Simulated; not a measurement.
# S on a GaP(111) slab cut from the F-43m phase: a line through an energy map, part 2 of 2

One line of a two-coordinate grid on S on a GaP(111) slab cut from the F-43m phase (4 atoms of substrate and one adsorbate in a 1 × 1 cell): position of S5 along the long diagonal of the hexagonal surface cell, from above Ga4 is varied, at height of S5 above the plane of Ga4 = 1.83 Å.

DFT PBEsol, scalar-relativistic, plane waves, PAW. The steps go on from the part before.

## Step 9: The run at (4.44 Å, 1.83 Å)

input.yaml reads:

```yaml
crystal:
  lattice:
    - [3.8458659565, 0.0, 0.0]
    - [-1.9229329783, 3.3306176179, 0.0]
    - [0.0, 0.0, 20.8887347959]
  atoms:
    - { symbol: P, position: [0.0, 0.0, 0.1914907743] }
    - { symbol: Ga, position: [0.3333333333, 0.6666666667, 0.2290724713] }
    - { symbol: P, position: [0.3333333333, 0.6666666667, 0.3512942673] }
    - { symbol: Ga, position: [0.6666666667, 0.3333333333, 0.3776549836] }
    - { symbol: S, position: [1.3333333333, -0.3333333333, 0.4652620128], spin: 2.0 }
basis:
  ecutwfc: 420
kpoints:
  mp_grid: { grid: [9, 9, 1] }
hamiltonian:
  xc: pbesol
  pseudopotentials: { kind: paw, paw: { folder: soft_1 } }
scf:
  occupations: { method: gaussian, width: 0.05 }
output:
  forces: true
  eigenvalues: true
  populations: true
  write_density: true
  write_potential: true
  elf: true
  volumetric_format: npy
magnetization:
  spin_polarized: true
efield:
  axis: 3
  dipole_correction: true
  ramp_width: 0.04
```

Run with:

```console
dft run input.yaml --threads 1 --pin off --max-ram 3072MiB --backend cpu --events-out ev --progress --plain --runs-dir out
```

The program printed, cut to the lines that bear on the results:

```text
[...]
WARN: the starting moments were not kept: the SCF closed with an absolute magnetisation of 3.7e-5 μB, where they sum to 2 μB in size (1 site). That is at most 0.1 of that sum. Measured as dr2_m measures the in/out step, that magnetisation stands 2.5e-10 eV from none, at or under the [...]
SCF converged after 23 iterations
Magnetization: -0.0000 μB (21.0000 up, 21.0000 down)
Absolute magnetization: 0.0000 μB (∫|ρ↑−ρ↓|, with the PAW one-centre terms)
Spin contamination: 0.0000 ħ² per cell (⟨S²⟩ above its minimum at these occupations)
Per-site moments (μB) at R_I (Å): [(1.1771604222065846e-7, 0.9714797001538877), (1.24503548933057e-7, 0.9714797001538877), (-3.3997589102905554e-6, 0.9436639574730027), (-5.931733234816799e-7, 0.9436639574730027), (-1.9858236576770752e-5, 0.9820148295524019)]
Free energy (F): -9850.193968 eV
[...]
E sigma→0 (E₀):  -9850.191854 eV
Entropy (-TS):   -0.004230 eV (-0.846 meV/atom)
Fermi energy:    -0.906256 eV
Dipole field:    D = -0.002951 V/Å  (p = -0.004364 e·Å, saw-weighted, corrected)
Work function:   Φ+ = 5.5971 eV   Φ− = 5.5355 eV
Levels:          The Fermi level and band energies are counted from a zero that moves with the ramp; work functions are not
[...]
--- Forces (eV/Å), atoms counted from 1 ---
  atom   1  P      0.00000000     0.00000000     0.89065963
  atom   2  Ga     0.00000000    -0.00000000    -1.03498461
  atom   3  P      0.00000000     0.00000000     0.15488695
  atom   4  Ga     0.00000000     0.00000000     1.19118619
  atom   5  S      0.00000000    -0.00000000    -1.20174570
[...]
--- Band table (eV; the first three rows and the last of 24) ---
  k-point 0 ↑: bands = ["-16.5303", "-16.4694", "-16.4694", "-16.3306", "-16.3306", "-15.4430", "-15.3257", "-15.3257", "-15.2498", "-15.2498", "-14.8045", "-12.3205", "-11.5210", "-6.2384", "-3.3166", "-3.3166", "-3.2744", "-1.7801", "-1.0897", "-1.0897", "-0.6811", "-0.6811", "0.3650", [...]
--- Löwdin populations: 5 sites ---
  site symbol       q [e]    m [muB]
     0      P      5.0314     0.0000
     1     Ga     12.9709     0.0000
     2      P      4.8593    -0.0000
     3     Ga     12.7961     0.0000
     4      S      6.1325    -0.0000
  spilling = 0.004993 (of n_electrons = 42.000000)
```

It took 24 s on 1 thread of Intel Xeon 6975P-C (Granite Rapids), shared host; peak memory 0.54 GiB.

This gives work function 5.60 eV (top face), 5.54 eV (bottom face).

By site:

```csv
atom,Löwdin electrons
P1,5.03
Ga2,12.97
P3,4.86
Ga4,12.80
S5,6.13
```

The Löwdin counts miss 0.21 of the 42 electrons, which the atomic orbitals do not span, so they are no charges.

Density in a lattice plane of the grid's cell (edges 3.85 and 20.89 Å, at 0.667 of the third edge), which holds Ga and P and S.

Values in e/Å³, 12 rows by 6 columns:
```
0.00 0.00 0.00 0.00 0.00 0.00
0.00 0.00 0.00 0.00 0.00 0.00
0.00 0.00 0.00 0.00 0.00 0.00
0.00 0.00 0.00 0.00 0.00 0.00
0.00 0.00 0.00 0.00 0.00 0.00
0.09 0.49 0.81 0.49 0.09 0.02
0.14 0.37 0.61 0.37 0.14 0.10
0.22 0.65 0.43 0.67 0.22 0.11
0.15 0.81 7.39 0.73 0.16 0.10
0.16 0.11 0.10 0.11 0.15 0.20
0.00 0.00 0.00 0.00 0.00 0.00
0.00 0.00 0.00 0.00 0.00 0.00
```
Columns run along the first of these edges and rows up along the second, over one cell in 6 and 12 even steps from the bottom left corner. Atoms in the plane (fractional): Ga at (0.33, 0.23), P at (0.33, 0.35), S at (0.33, 0.47).

ELF in the same plane.

Ten even steps from '0' (0.00) to '9' (0.86):
```
000000
000000
000000
000000
000000
000000
000000
000000
012100
698960
791971
257522
780873
268620
420243
731377
511157
100012
000000
000000
```
Columns run along the first of these edges and rows up along the second, over one cell in 6 and 20 even steps from the bottom left corner. Atoms in the plane (fractional): Ga at (0.33, 0.23), P at (0.33, 0.35), S at (0.33, 0.47).

Both are smooth fields of the valence electrons: close to the nuclei they are not physical.

Outside the cores ELF peaks at 0.93 beside P, off the lines to its neighbours, 1.0 Å from P; 0.92 beside S, off the lines to its neighbours, 0.9 Å from S; 0.90 on the P–Ga line, 0.9 Å from P.

## Step 10: Point (5.18 Å, 1.83 Å)

input.yaml, as its differences from that of step 9:

```diff
@@ -10,3 +10,3 @@
     - { symbol: Ga, position: [0.6666666667, 0.3333333333, 0.3776549836] }
-    - { symbol: S, position: [1.3333333333, -0.3333333333, 0.4652620128], spin: 2.0 }
+    - { symbol: S, position: [1.4444444444, -0.4444444444, 0.4652620128], spin: 2.0 }
 basis:
@@ -24,6 +24,2 @@
   populations: true
-  write_density: true
-  write_potential: true
-  elf: true
-  volumetric_format: npy
 magnetization:
```

Run with:

```console
dft run input.yaml --threads 1 --pin off --max-ram 3072MiB --backend cpu --events-out ev --progress --plain --runs-dir out
```

The program printed, cut to the lines that bear on the results:

```text
Warning: <dir> the record states the generating functional pbe (its physics header spells it `PBE`), which answers neither for hamiltonian.xc's functional nor for the pbesol family's — results may be inconsistent (PPs are generated against a specific XC)
[...]
Warning: RAYON_NUM_THREADS=1 ignored (pool sized by the plan → 1); use --threads N
[...]
Pseudopotentials: kind: paw
Pseudopotential: P, paw, valence charge 5, recommended cutoff 420 eV (normal), <dir>
Pseudopotential: Ga, paw, valence charge 13, recommended cutoff 420 eV (normal), <dir>
Pseudopotential: S, paw, valence charge 6, recommended cutoff 420 eV (normal), <dir>
Functional definition: PBEsol
[...]
Crystal: 5 atoms, lattice volume = 267.566 Å³
Basis set: ecut = 420 eV, 5193 PW (Γ), exchange–correlation on 54×54×288 points (8 copies of the dense FFT grid, shifted against one another)
Bands: 27, of which v1, the nominal top of the filled ones, is band 21 counted from 1 (20 counted from 0)
Symmetry: 2 space group operations
k-points: 25 of 81 (time reversal used)
[...]
Starting moments: Σ|m| = 2 μB on 1 of 5 sites
[...]
WARN: the starting moments were not kept: the SCF closed with an absolute magnetisation of 1.0e-5 μB, where they sum to 2 μB in size (1 site). That is at most 0.1 of that sum. Measured as dr2_m measures the in/out step, that magnetisation stands 1.2e-11 eV from none, at or under the [...]
Per-site moments (μB) at R_I (Å): [(1.1062131105527174e-6, 0.9714797000717694), (-2.9738304671491356e-7, 0.9714797000717694), (-2.799677868309642e-7, 0.9436639573819235), (-1.5468890691473708e-7, 0.9436639573819235), (3.5029529284515415e-6, 0.970919554848198)]
Free energy (F): -9850.804793 eV
[...]
E sigma→0 (E₀):  -9850.803802 eV
Entropy (-TS):   -0.001981 eV (-0.396 meV/atom)
Fermi energy:    -1.017184 eV
Dipole field:    D = -0.003816 V/Å  (p = -0.005643 e·Å, saw-weighted, corrected)
Work function:   Φ+ = 5.6706 eV   Φ− = 5.5909 eV
Levels:          The Fermi level and band energies are counted from a zero that moves with the ramp; work functions are not
[...]
--- Forces (eV/Å), atoms counted from 1 ---
  atom   1  P      0.11242222    -0.06490700     0.87344083
  atom   2  Ga     0.00247205    -0.00142724    -0.98749618
  atom   3  P     -0.55059919     0.31788859     0.69628044
  atom   4  Ga     0.04021665    -0.02321909     1.41815956
  atom   5  S      0.39548947    -0.22833595    -2.00038601
[...]
--- Band table (eV; the first three rows and the last of 50) ---
[... band rows left out ...]
[...]
--- Löwdin populations: 5 sites ---
  site symbol       q [e]    m [muB]
     0      P      5.0262     0.0000
     1     Ga     12.9705    -0.0000
     2      P      4.8995    -0.0000
     3     Ga     12.8203    -0.0000
     4      S      6.0914     0.0000
  spilling = 0.004574 (of n_electrons = 42.000000)
```

Wall time 36 s (1 thread of Intel Xeon 6975P-C (Granite Rapids), shared host); peak memory 0.64 GiB.

From the log: work function 5.67 eV (top face), 5.59 eV (bottom face); dipole along +c -0.006 e·Å per cell.

## Step 11: The run at (5.92 Å, 1.83 Å)

input.yaml, as its differences from that of step 10:

```diff
@@ -10,3 +10,3 @@
     - { symbol: Ga, position: [0.6666666667, 0.3333333333, 0.3776549836] }
-    - { symbol: S, position: [1.4444444444, -0.4444444444, 0.4652620128], spin: 2.0 }
+    - { symbol: S, position: [1.5555555556, -0.5555555556, 0.4652620128], spin: 2.0 }
 basis:
```

Run with:

```console
dft run input.yaml --threads 1 --pin off --max-ram 3072MiB --backend cpu --events-out ev --progress --plain --runs-dir out
```

The program printed, cut to the lines that bear on the results:

```text
[...]
WARN: the starting moments were not kept: the SCF closed with an absolute magnetisation of 8.3e-6 μB, where they sum to 2 μB in size (1 site). That is at most 0.1 of that sum. Measured as dr2_m measures the in/out step, that magnetisation stands 6.2e-12 eV from none, at or under the [...]
SCF converged after 23 iterations
Magnetization: -0.0000 μB (21.0000 up, 21.0000 down)
Absolute magnetization: 0.0000 μB (∫|ρ↑−ρ↓|, with the PAW one-centre terms)
Spin contamination: 0.0000 ħ² per cell (⟨S²⟩ above its minimum at these occupations)
Per-site moments (μB) at R_I (Å): [(9.815258862096059e-7, 0.9714797000717694), (-2.0868672350269118e-7, 0.9714797000717694), (-8.55292075261681e-7, 0.9436639573819235), (7.116510419726489e-8, 0.8142778360394419), (-4.827623867756092e-7, 0.8142778360394419)]
Free energy (F): -9850.062369 eV
[...]
E sigma→0 (E₀):  -9850.061846 eV
Entropy (-TS):   -0.001045 eV (-0.209 meV/atom)
Fermi energy:    -1.358131 eV
Dipole field:    D = -0.028107 V/Å  (p = -0.041561 e·Å, saw-weighted, corrected)
Work function:   Φ+ = 6.2769 eV   Φ− = 5.6898 eV
Levels:          The Fermi level and band energies are counted from a zero that moves with the ramp; work functions are not
[...]
--- Forces (eV/Å), atoms counted from 1 ---
  atom   1  P      0.11578310    -0.06684741     0.68173627
  atom   2  Ga     0.01570094    -0.00906494    -0.42446659
  atom   3  P      0.21368452    -0.12337082    -0.84776187
  atom   4  Ga     1.72841589    -0.99790138    -2.96055857
  atom   5  S     -2.07358379     1.19718416     3.55104828
[...]
--- Band table (eV; the first three rows and the last of 50) ---
  k-point 0 ↑: bands = ["-16.4727", "-16.0631", "-16.0460", "-16.0054", "-15.8908", "-15.5857", "-15.5095", "-15.5040", "-15.4383", "-15.4327", "-14.5960", "-12.5075", "-11.6166", "-6.0965", "-3.8784", "-3.0498", "-2.5871", "-1.9330", "-1.5122", "-1.3178", "-1.2368", "-0.5731", "0.5317", [...]
--- Löwdin populations: 5 sites ---
  site symbol       q [e]    m [muB]
     0      P      5.0073     0.0000
     1     Ga     12.9606    -0.0000
     2      P      4.9346    -0.0000
     3     Ga     12.8580     0.0000
     4      S      6.0437    -0.0000
  spilling = 0.004662 (of n_electrons = 42.000000)
```

Wall time 42 s (1 thread of Intel Xeon 6975P-C (Granite Rapids), shared host); peak memory 0.65 GiB.

This gives work function 6.28 eV (top face), 5.69 eV (bottom face); dipole along +c -0.042 e·Å per cell.

## Step 12: Results

What follows sums up all 2 parts.

```
position of S5 along the long diagonal of the hexagonal surface cell, from above Ga4 (Å)  step  energy (eV)  slope (eV per Å)  magnetic moment (μB per cell)  work function of the top face (eV)  dipole moment (e·Å)
                                                                                    0.00     3         2.07              0.00                           1.00                                6.58               −0.066
                                                                                    0.74     4         1.02             −1.63                           0.48                                6.52               −0.063
                                                                                    1.48     –         0.66              0.44                           0.45                                6.60               −0.064
                                                                                    2.22     5         0.94              0.00                           0.98                                6.64               −0.063
                                                                                    2.96     6         0.57             −0.77                           0.20                                6.28               −0.047
                                                                                    3.70     7         0.23              0.12                           0.00                                5.56               −0.009
                                                                                    4.44     9         0.61              0.00                           0.00                                5.60               −0.004
                                                                                    5.18    10         0.00             −0.46                           0.00                                5.67               −0.006
                                                                                    5.92    11         0.74              2.39                           0.00                                6.28               −0.042
```

Energies count from the lowest point of the line. Rows without a step come from runs not printed here or follow by symmetry. Slopes come from the forces (and the stress, where the cell changes), not from differences of energies.

```csv
run,outcome
"step 8, run with ecutwfc 36.7 Ry, preconditioner kerker (against step 7)",-0.6 meV/atom
```

**Reading.** Along the line the energy is lowest at 5.18 Å. The line crosses 3 dips; the next, at 3.70 Å, lies 0.23 eV higher. The highest point computed, at 0.00 Å, lies 2.07 eV above the lowest. This is one cut through a surface in two coordinates; it holds the lowest point sampled, which need not be a minimum. Between some neighbouring points the energy changes steeply, from close contacts of the rigid frames or a change of state; the map doesn't tell which. The host is rigid and the atom is kept to this plane, so wells and barriers of the map are not those of diffusion.
